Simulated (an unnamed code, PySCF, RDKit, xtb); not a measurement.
**Solving CH4Sn, step by step**

Given the formula CH4Sn and nothing else, which arrangement of the atoms is the most stable in the gas at 298.15 K, and what are its properties?

Plan: many cheap relaxations first (GFN2-xTB), then density-functional screening, relaxation at B3LYP-D3(BJ)/def2-SVP, vibrations and a final energy. The numbers are computed, not measured.

6 further runs of the same task are left out: 6 set aside as unsound or not needed.

## Step 1: Candidates

A program enumerates the bonding patterns with one Lewis structure each (two rings at most, one unusual centre or charged pair), with their diastereomers. O–O, O–halogen and N–halogen bonds and N–N–N chains are not drawn. That gives 5 candidates.

```tsv
label	SMILES	spin
c229	[CH2]=[SnH2]	singlet
c453	[CH3][SnH]	triplet
c684	[CH][SnH3]	triplet
c886	[CH3][SnH]	singlet
c928	[CH][SnH3]	singlet
```

Candidates are built by distance geometry, with a force field where one applies, in up to four conformers (letters a to d). 6 starts with atoms placed at random are added, to find patterns that the rules miss.

## Step 2: First filter: tight binding

All 11 starts are relaxed the same way. One of them, c229a (enumerated, embedded by distance geometry and UFF), in full:

The input, start.xyz:

```xyz
6
c229a
C     -2.175093    -0.072375    -0.871849
Sn    -0.983410    -1.191021     0.129681
H     -2.035167     1.010514    -0.930838
H     -3.028372    -0.563201    -1.399623
H     -1.145080    -2.898155     0.161378
H      0.360495    -0.432133     0.942841
```

On the command line:

```sh
$ xtb start.xyz --gfn 2 --opt
```

Standard output (excerpt; [...] marks lines left out):

```text
* xtb version 6.7.1
[...]
          :  # basis functions                  18          :
[...]
          :  # electrons                        12          :
[...]
          :  Hamiltonian                  GFN2-xTB          :
[...]
          :  net charge                          0          :
          :  unpaired electrons                  0          :
[...]
   *** convergence criteria satisfied after 13 iterations ***
[...]
   *** GEOMETRY OPTIMIZATION CONVERGED AFTER 13 ITERATIONS ***
[...]
   *** convergence criteria satisfied after 3 iterations ***
[...]
         ::                     SUMMARY                     ::
         :::::::::::::::::::::::::::::::::::::::::::::::::::::
         :: total energy              -6.175885816415 Eh    ::
         :: gradient norm              0.000278649594 Eh/a0 ::
         :: HOMO-LUMO gap              2.203308575072 eV    ::
         ::.................................................::
         :: SCC energy                -6.227919244086 Eh    ::
         :: -> isotropic ES            0.001568343652 Eh    ::
         :: -> anisotropic ES          0.001090128847 Eh    ::
         :: -> anisotropic XC          0.003381520675 Eh    ::
         :: -> dispersion             -0.002301817140 Eh    ::
         :: repulsion energy           0.052033427671 Eh    ::
         :: add. restraining           0.000000000000 Eh    ::
         :: total charge               0.000000000000 e     ::
         :::::::::::::::::::::::::::::::::::::::::::::::::::::
[...]
         6        2.0000           -0.3768258             -10.2540 (HOMO)
         7                         -0.2958557              -8.0506 (LUMO)
[...]
          | TOTAL ENERGY               -6.175885816415 Eh   |
          | GRADIENT NORM               0.000278649594 Eh/α |
          | HOMO-LUMO GAP               2.203308575072 eV   |
           -------------------------------------------------
[...]
```

Hardware: 1 thread of AMD EPYC (Zen 3), shared host.

## Step 3: What the search left

11 of the 11 relaxations converged; 6 ended on a minimum already found. 5 distinct structures remain:

```tsv
label	start	SMILES after	spin	energy (kcal/mol)	note
c886a	drawn and random	[CH3][SnH]	singlet	0.0	
c571	random	[CH2][Sn].[H][H] ‡	singlet	54.6	fell apart
c928a	drawn	[CH2]=[SnH2]	singlet	57.8	bonds changed
c453a	drawn	[CH3][SnH]	triplet	67.5	
c684a	drawn	[CH][SnH3]	triplet	137.0
```

‡ marks the bonded skeleton alone, with all bonds drawn single: no Lewis structure was assigned that passes a check against the bond lengths.

GFN2-xTB has no spin polarisation, so it can't rank spin states and is rough for open shells.

## Step 4: Second filter: single points

A choice of the minima (the low ones first, few conformers of a pattern, up to a cap) and the lowest that fell apart get a single point at r2SCAN-D4/def2-SVP on the tight-binding geometry, and one at HF/STO-3G for comparison. The lowest singlets are also tried as triplets at the same geometry (label ending in t). The first, c886a:

The input, input.yaml:

```yaml
basis:
  gaussian:
    orbitals: def2-SVP
crystal:
  periodic: [false, false, false]
  atoms:
    - {symbol: C, position_ang: [-2.123515, -0.597218, -0.472802]}
    - {symbol: Sn, position_ang: [-0.040232, 0.173166, -0.112300]}
    - {symbol: H, position_ang: [-2.511527, -1.099606, 0.413477]}
    - {symbol: H, position_ang: [-2.822329, 0.199360, -0.734389]}
    - {symbol: H, position_ang: [-2.134587, -1.325424, -1.284105]}
    - {symbol: H, position_ang: [0.610968, -1.489557, 0.266548]}
hamiltonian:
  xc: r2scan
  dispersion: d4
scf:
  lower_state_search: off
```

On the command line:

```sh
$ dft run input.yaml --threads 1 --pin off --max-ram 2610MiB --events-out events.jsonl --progress --plain --runs-dir runs
```

Standard output (excerpt; [...] marks lines left out):

```text
Warning: RAYON_NUM_THREADS=1 ignored (pool sized by the plan → 1); use --threads N
Functional definition: r2SCAN
  name "r2SCAN"
[...]
681 factors; their error is unknown
[...]
mean field -6933.14491759 eV, -254.7883762671 hartree, gradient 1.6e-6 eV, S^2 0.000000; 0 other end points of the search recorded, 0 dependent functions left out
reference -6933.14492674 eV, -254.7883766032 hartree; 16, 16 occupied and 44, 44 virtual orbitals, 681 factors
Total energy: -6933.16452176 eV, -254.7890967071 hartree
Checks for a lower state left out: stability, starts, cluster_reference, orbital_swaps, neighbouring_geometries, increment
```

It took 3.3 s on 1 thread of AMD EPYC (Zen 3), shared host.

Relative energies in kcal/mol, each column from its lowest structure that stays in one piece:

```tsv
label	SMILES	spin	GFN2-xTB	HF/STO-3G	r2SCAN-D4/def2-SVP
c886a	[CH3][SnH]	singlet	0.0	0.0	0.0
c453a	[CH3][SnH]	triplet	67.5	19.1	27.5
c928a	[CH2]=[SnH2]	singlet	57.8	45.9	40.6
c571	[CH2][Sn].[H][H] ‡	singlet	54.6	83.9	43.5
c928at	[CH2]=[SnH2]	triplet	–	–	68.3
c684a	[CH][SnH3]	triplet	137.0	21.0	85.0
```

‡ marks the bonded skeleton alone, with all bonds drawn single: no Lewis structure was assigned that passes a check against the bond lengths.

## Step 5: Relaxing the best candidates

3 candidates are relaxed at B3LYP-D3(BJ)/def2-SVP (chosen among the lowest in one piece, with other spins of them). The first, c886a:

The input, input.py:

```python
from pyscf import gto, dft
from pyscf.geomopt.geometric_solver import kernel as optimise

molecule = gto.M(
    atom=[
    ('C', (-2.123515, -0.597218, -0.472802)),
    ('Sn', (-0.040232, 0.173166, -0.112300)),
    ('H', (-2.511527, -1.099606, 0.413477)),
    ('H', (-2.822329, 0.199360, -0.734389)),
    ('H', (-2.134587, -1.325424, -1.284105)),
    ('H', (0.610968, -1.489557, 0.266548)),
],
    basis='def2-svp',
    charge=0,
    verbose=3,
    ecp={'Sn': 'def2-svp'},
    max_memory=1860,
)

mf = dft.RKS(molecule)
mf.xc = 'b3lyp'
mf = mf.density_fit(auxbasis='def2-universal-jkfit')
mf.disp = 'd3bj'
mf.max_cycle = 100
mf.conv_tol = 1e-10
mf.grids.level = 4
converged, mol_eq = optimise(mf, maxsteps=100, convergence_set='GAU_TIGHT')
print('converged:', converged)
print(mol_eq.tostring())

mf.reset(mol_eq)
molecule = mol_eq
mf.kernel()
if not mf.converged:
    mf = mf.newton().run(mf.mo_coeff, mf.mo_occ)
e_tot = mf.e_tot
print('Final energy', e_tot)
```

On the command line:

```sh
$ OMP_NUM_THREADS=1 python input.py
```

Standard output:

```text
#|     Arguments passed to driver run_optimizer():      |#
convergence_set           GAU_TIGHT
maxiter                   100
----------------------------------------------------------
Custom engine selected.
Bonds will be generated from interatomic distances less than 1.20 times sum of covalent radii
18 internal coordinates being used (instead of 18 Cartesians)
Internal coordinate system (atoms numbered from 1):
Distance 1-2
Distance 1-3
Distance 1-4
Distance 1-5
Distance 2-6
Angle 2-1-3
Angle 2-1-4
Angle 2-1-5
Angle 3-1-4
Angle 3-1-5
Angle 4-1-5
Angle 1-2-6
Dihedral 3-1-2-6
Dihedral 4-1-2-6
Dihedral 5-1-2-6
Translation-X 1-6
Translation-Y 1-6
Translation-Z 1-6
Rotation-A 1-6
Rotation-B 1-6
Rotation-C 1-6
> ===== Optimization Info: ====
> Job type: Energy minimization
> Maximum number of optimization cycles: 100
> Initial / maximum trust radius (Angstrom): 0.100 / 0.300
> Convergence Criteria:
> Will converge when all 5 criteria are reached:
>  |Delta-E| < 1.00e-06
>  RMS-Grad  < 1.00e-05
>  Max-Grad  < 1.50e-05
>  RMS-Disp  < 4.00e-05
>  Max-Disp  < 6.00e-05
> === End Optimization Info ===

Geometry optimization cycle 1
Cartesian coordinates (Angstrom)
 Atom        New coordinates             dX        dY        dZ
   C  -2.123515  -0.597218  -0.472802    0.000000  0.000000  0.000000
  Sn  -0.040232   0.173166  -0.112300    0.000000  0.000000  0.000000
   H  -2.511527  -1.099606   0.413477    0.000000  0.000000  0.000000
   H  -2.822329   0.199360  -0.734389    0.000000 -0.000000  0.000000
   H  -2.134587  -1.325424  -1.284105    0.000000  0.000000  0.000000
   H   0.610968  -1.489557   0.266548    0.000000  0.000000 -0.000000

WARN: Mole.unit (angstrom) is changed to Bohr

converged SCF energy = -254.826336622866
--------------- DFRKS_Scanner gradients ---------------
         x                y                z
0 C    -0.0059127667    -0.0064683503    -0.0004741881
1 Sn     0.0028828746     0.0059478316    -0.0001726934
2 H     0.0007741104     0.0048677423    -0.0081003114
3 H     0.0019985964    -0.0066277749     0.0013279738
4 H    -0.0024493306     0.0067656992     0.0061757820
5 H     0.0027018088    -0.0044871200     0.0012432147
----------------------------------------------
cycle 1: E = -254.826336623  dE = -254.826  norm(grad) = 0.0194739
Step    0 : Gradient = 7.950e-03/9.482e-03 (rms/max) Energy = -254.8263366229
Hessian Eigenvalues: 2.30000e-02 5.00000e-02 5.00000e-02 ... 3.46434e-01 3.47851e-01 3.47948e-01

Geometry optimization cycle 2
Cartesian coordinates (Angstrom)
 Atom        New coordinates             dX        dY        dZ
   C  -2.111355  -0.596516  -0.470019    0.012160  0.000702  0.002783
  Sn  -0.063207   0.166027  -0.116338   -0.022975 -0.007139 -0.004038
   H  -2.484813  -1.109263   0.433551    0.026714 -0.009657  0.020074
   H  -2.807345   0.215359  -0.733300    0.014984  0.015999  0.001089
   H  -2.101973  -1.338395  -1.287631    0.032614 -0.012971 -0.003526
   H   0.547770  -1.476367   0.250182   -0.063198  0.013190 -0.016366
converged SCF energy = -254.827068140305
--------------- DFRKS_Scanner gradients ---------------
         x                y                z
0 C     0.0034990412    -0.0008519156     0.0008618485
1 Sn    -0.0015205171    -0.0015601023    -0.0001175634
2 H    -0.0005847868     0.0002521801     0.0002148601
3 H    -0.0003623712     0.0006909992    -0.0001657082
4 H    -0.0004599378     0.0001669458    -0.0004923300
5 H    -0.0005773288     0.0012998545    -0.0003011102
----------------------------------------------
cycle 2: E = -254.82706814  dE = -0.000731517  norm(grad) = 0.0047069
Step    1 : Displace = 3.679e-02/6.665e-02 (rms/max) Trust = 1.000e-01 (=) Grad = 1.922e-03/3.703e-03 (rms/max) E (change) = -254.8270681403 (-7.315e-04) Quality = 0.870
Hessian Eigenvalues: 2.29996e-02 4.99999e-02 5.00000e-02 ... 3.41814e-01 3.47900e-01 3.49637e-01

Geometry optimization cycle 3
Cartesian coordinates (Angstrom)
 Atom        New coordinates             dX        dY        dZ
   C  -2.116441  -0.593850  -0.471418   -0.005086  0.002665 -0.001399
  Sn  -0.057581   0.168656  -0.115285    0.005626  0.002629  0.001053
   H  -2.484933  -1.109469   0.432656   -0.000120 -0.000206 -0.000894
   H  -2.814431   0.215181  -0.735063   -0.007085 -0.000178 -0.001762
   H  -2.101996  -1.338516  -1.286543   -0.000023 -0.000121  0.001088
   H   0.554796  -1.481039   0.252097    0.007026 -0.004673  0.001915
converged SCF energy = -254.827112242601
--------------- DFRKS_Scanner gradients ---------------
         x                y                z
0 C     0.0010308232    -0.0003435108     0.0002588029
1 Sn    -0.0000708693     0.0001824966    -0.0000399666
2 H    -0.0004362791    -0.0000621577     0.0001823049
3 H    -0.0002720322     0.0003538666    -0.0001033210
4 H    -0.0003459150    -0.0001221065    -0.0003277796
5 H     0.0000888196    -0.0000105499     0.0000299303
----------------------------------------------
cycle 3: E = -254.827112243  dE = -4.41023e-05  norm(grad) = 0.00140561
Step    2 : Displace = 5.842e-03/8.643e-03 (rms/max) Trust = 1.414e-01 (+) Grad = 5.738e-04/1.117e-03 (rms/max) E (change) = -254.8271122426 (-4.410e-05) Quality = 1.092
Hessian Eigenvalues: 2.29901e-02 4.99977e-02 5.00000e-02 ... 3.37341e-01 3.45166e-01 3.47900e-01

Geometry optimization cycle 4
Cartesian coordinates (Angstrom)
 Atom        New coordinates             dX        dY        dZ
   C  -2.117295  -0.592238  -0.471736   -0.000854  0.001613 -0.000318
  Sn  -0.057622   0.169169  -0.115161   -0.000041  0.000513  0.000124
   H  -2.481140  -1.109160   0.432925    0.003794  0.000308  0.000268
[... 3 lines left out ...]
converged SCF energy = -254.827118712055
[... 22 lines left out ...]
converged SCF energy = -254.827120258769
[... 22 lines left out ...]
converged SCF energy = -254.827120327686
[... 22 lines left out ...]
converged SCF energy = -254.827120345827
[... 22 lines left out ...]
converged SCF energy = -254.827120350802
[... 13 lines left out ...]
Geometry optimization cycle 9
Cartesian coordinates (Angstrom)
 Atom        New coordinates             dX        dY        dZ
   C  -2.116398  -0.590810  -0.471751    0.000436  0.000080  0.000004
  Sn  -0.057385   0.170447  -0.113535    0.000100  0.000549  0.000794
   H  -2.477579  -1.107659   0.433969    0.000099  0.000437  0.000108
   H  -2.818951   0.212322  -0.737369    0.000275 -0.000240 -0.000578
   H  -2.092582  -1.338452  -1.283217    0.000738 -0.000379  0.000431
   H   0.547226  -1.483096   0.248345    0.000724  0.000415 -0.000762
converged SCF energy = -254.827120362671
--------------- DFRKS_Scanner gradients ---------------
         x                y                z
0 C     0.0000374986     0.0000183960     0.0000141112
1 Sn    -0.0000001084    -0.0000009370    -0.0000045837
2 H    -0.0000134926    -0.0000053742     0.0000014488
3 H    -0.0000200754    -0.0000046426    -0.0000035283
4 H    -0.0000074787    -0.0000044170    -0.0000095251
5 H    -0.0000017354    -0.0000049450     0.0000020558
----------------------------------------------
cycle 9: E = -254.827120363  dE = -1.18688e-08  norm(grad) = 5.30425e-05
Step    8 : Displace = 6.328e-04/9.118e-04 (rms/max) Trust = 3.000e-01 (=) Grad = 2.165e-05/4.409e-05 (rms/max) E (change) = -254.8271203627 (-1.187e-08) Quality = 0.891
Hessian Eigenvalues: 1.83707e-03 4.31664e-02 5.00000e-02 ... 3.45795e-01 3.47352e-01 3.82653e-01

Geometry optimization cycle 10
Cartesian coordinates (Angstrom)
 Atom        New coordinates             dX        dY        dZ
   C  -2.116011  -0.590781  -0.471768    0.000387  0.000029 -0.000017
  Sn  -0.057315   0.170980  -0.112810    0.000070  0.000533  0.000725
   H  -2.477425  -1.107266   0.434085    0.000154  0.000393  0.000116
   H  -2.818596   0.212153  -0.737892    0.000355 -0.000169 -0.000523
   H  -2.091877  -1.338826  -1.282842    0.000705 -0.000374  0.000376
   H   0.547968  -1.482634   0.247667    0.000742  0.000462 -0.000678
converged SCF energy = -254.827120370936
--------------- DFRKS_Scanner gradients ---------------
         x                y                z
0 C     0.0000382501     0.0000258118     0.0000122827
1 Sn    -0.0000011363     0.0000014902    -0.0000032766
2 H    -0.0000150937    -0.0000082415     0.0000009507
3 H    -0.0000183679    -0.0000050552    -0.0000034506
4 H    -0.0000088394    -0.0000090697    -0.0000074974
5 H    -0.0000002520    -0.0000068415     0.0000009446
----------------------------------------------
cycle 10: E = -254.827120371  dE = -8.26572e-09  norm(grad) = 5.68356e-05
Step    9 : Displace = 5.736e-04/8.263e-04 (rms/max) Trust = 3.000e-01 (=) Grad = 2.320e-05/4.775e-05 (rms/max) E (change) = -254.8271203709 (-8.266e-09) Quality = 0.902
Hessian Eigenvalues: 1.19887e-03 4.19649e-02 5.00000e-02 ... 3.46402e-01 3.47421e-01 3.57869e-01

Geometry optimization cycle 11
Cartesian coordinates (Angstrom)
 Atom        New coordinates             dX        dY        dZ
   C  -2.115482  -0.590787  -0.471816    0.000529 -0.000006 -0.000047
  Sn  -0.057215   0.171729  -0.111879    0.000100  0.000748  0.000931
   H  -2.477101  -1.106753   0.434260    0.000324  0.000512  0.000175
   H  -2.818032   0.211953  -0.738564    0.000564 -0.000200 -0.000672
   H  -2.090886  -1.339321  -1.282388    0.000991 -0.000495  0.000454
   H   0.549030  -1.481908   0.246829    0.001061  0.000727 -0.000838
converged SCF energy = -254.827120377216
--------------- DFRKS_Scanner gradients ---------------
         x                y                z
0 C     0.0000177262     0.0000191242     0.0000045619
1 Sn    -0.0000011144     0.0000013821    -0.0000001317
2 H    -0.0000094207    -0.0000064890    -0.0000003235
3 H    -0.0000073777    -0.0000027265    -0.0000015618
4 H    -0.0000056255    -0.0000084382    -0.0000014202
5 H     0.0000003050    -0.0000047438    -0.0000012063
----------------------------------------------
cycle 11: E = -254.827120377  dE = -6.27918e-09  norm(grad) = 3.20642e-05
Step   10 : Displace = 7.310e-04/1.046e-03 (rms/max) Trust = 3.000e-01 (=) Grad = 1.309e-05/2.647e-05 (rms/max) E (change) = -254.8271203772 (-6.279e-09) Quality = 0.543
Hessian Eigenvalues: 1.21759e-03 3.82687e-02 4.99989e-02 ... 3.44049e-01 3.47431e-01 3.51055e-01

Geometry optimization cycle 12
Cartesian coordinates (Angstrom)
 Atom        New coordinates             dX        dY        dZ
   C  -2.115281  -0.590815  -0.471849    0.000201 -0.000028 -0.000034
  Sn  -0.057155   0.172004  -0.111659    0.000060  0.000275  0.000220
   H  -2.476870  -1.106621   0.434322    0.000231  0.000133  0.000062
   H  -2.817803   0.211895  -0.738732    0.000229 -0.000058 -0.000167
   H  -2.090528  -1.339447  -1.282303    0.000358 -0.000126  0.000085
   H   0.549414  -1.481583   0.246670    0.000384  0.000324 -0.000159
converged SCF energy = -254.827120378316
--------------- DFRKS_Scanner gradients ---------------
         x                y                z
0 C     0.0000008573     0.0000057306    -0.0000007862
1 Sn    -0.0000017326     0.0000000047     0.0000013019
2 H    -0.0000029505    -0.0000014324    -0.0000009581
3 H     0.0000004198    -0.0000008867     0.0000000695
4 H    -0.0000019303    -0.0000027798     0.0000021916
5 H    -0.0000001967    -0.0000025271    -0.0000019103
----------------------------------------------
cycle 12: E = -254.827120378  dE = -1.10035e-09  norm(grad) = 8.82401e-06
Step   11 : Displace = 1.709e-04/2.430e-04 (rms/max) Trust = 3.000e-01 (=) Grad = 3.602e-06/5.847e-06 (rms/max) E (change) = -254.8271203783 (-1.100e-09) Quality = 0.336
Hessian Eigenvalues: 1.30815e-03 1.97049e-02 4.99962e-02 ... 3.44349e-01 3.47372e-01 3.59797e-01

Geometry optimization cycle 13
Cartesian coordinates (Angstrom)
 Atom        New coordinates             dX        dY        dZ
   C  -2.115114  -0.590837  -0.471880    0.000167 -0.000022 -0.000031
  Sn  -0.057060   0.172199  -0.111644    0.000095  0.000195  0.000015
   H  -2.476608  -1.106599   0.434348    0.000262  0.000021  0.000026
   H  -2.817654   0.211854  -0.738765    0.000149 -0.000041 -0.000033
   H  -2.090287  -1.339469  -1.282320    0.000241 -0.000022 -0.000017
   H   0.549670  -1.481307   0.246722    0.000256  0.000276  0.000052
converged SCF energy = -254.827120378446
--------------- DFRKS_Scanner gradients ---------------
         x                y                z
0 C    -0.0000095724    -0.0000060074    -0.0000041839
1 Sn    -0.0000001397    -0.0000012015     0.0000025909
2 H     0.0000013372     0.0000022729     0.0000010449
3 H     0.0000033239     0.0000023251     0.0000005575
4 H     0.0000006170     0.0000008851     0.0000020691
5 H    -0.0000011163    -0.0000001695    -0.0000021732
----------------------------------------------
cycle 13: E = -254.827120378  dE = -1.30512e-10  norm(grad) = 1.37716e-05
Step   12 : Displace = 3.710e-05/4.953e-05 (rms/max) Trust = 3.000e-01 (=) Grad = 5.622e-06/1.205e-05 (rms/max) E (change) = -254.8271203784 (-1.305e-10) Quality = 0.065
Hessian Eigenvalues: 1.30815e-03 1.97049e-02 4.99962e-02 ... 3.44349e-01 3.47372e-01 3.59797e-01
Converged! =D

converged: True
C          -2.11511424       -0.59083716       -0.47187993
Sn         -0.05706000        0.17219910       -0.11164431
H          -2.47660778       -1.10659944        0.43434845
H          -2.81765368        0.21185417       -0.73876462
H          -2.09028707       -1.33946883       -1.28231987
H           0.54966989       -1.48130750        0.24672249
converged SCF energy = -254.827120378449
Final energy -254.82712037844902
```

Hardware: 1 thread of AMD EPYC (Zen 3), shared host.

Energy change by step (eV): 0.0000, -0.0199, -0.0211, -0.0213, -0.0213, -0.0213, -0.0213, -0.0213, -0.0213, -0.0213, -0.0213, -0.0213, -0.0213.

After the run. Bond lengths: C1–Sn2 2.224 Å, C1–H3 1.104 Å, C1–H4 1.100 Å, C1–H5 1.104 Å, Sn2–H6 1.797 Å. Angles: C1–Sn2–H6 91.7°, Sn2–C1–H3 109.3°, Sn2–C1–H4 112.3°, Sn2–C1–H5 109.3°, H3–C1–H4 109.3°, H3–C1–H5 107.1°, H4–C1–H5 109.3°.

## Step 6: After refinement

```tsv
label	spin	r2SCAN-D4/def2-SVP (kcal/mol)	B3LYP-D3(BJ)/def2-SVP, relaxed (kcal/mol)
c886a	singlet	0.0	0.0
c453a	triplet	27.5	30.7
c928a	singlet	40.6	40.2
```

c886a: Bond lengths: C1–Sn2 2.224 Å, C1–H3 1.104 Å, C1–H4 1.100 Å, C1–H5 1.104 Å, Sn2–H6 1.797 Å. Angles: C1–Sn2–H6 91.7°, Sn2–C1–H3 109.3°, Sn2–C1–H4 112.3°, Sn2–C1–H5 109.3°, H3–C1–H4 109.3°, H3–C1–H5 107.1°, H4–C1–H5 109.3°.

c453a: Bond lengths: C1–Sn2 2.224 Å, C1–H3 1.098 Å, C1–H4 1.097 Å, C1–H5 1.098 Å, Sn2–H6 1.749 Å. Angles: C1–Sn2–H6 117.5°, Sn2–C1–H3 107.7°, Sn2–C1–H4 108.5°, Sn2–C1–H5 107.8°, H3–C1–H4 110.6°, H3–C1–H5 111.5°, H4–C1–H5 110.6°.

c928a: Bond lengths: C1–Sn2 1.971 Å, C1–H3 1.092 Å, Sn2–H4 1.707 Å, C1–H5 1.092 Å, Sn2–H6 1.707 Å. Angles: C1–Sn2–H4 123.1°, C1–Sn2–H6 123.1°, Sn2–C1–H3 121.1°, Sn2–C1–H5 121.1°, H4–Sn2–H6 113.9°, H3–C1–H5 117.7°.

[end of part 1 of 2]
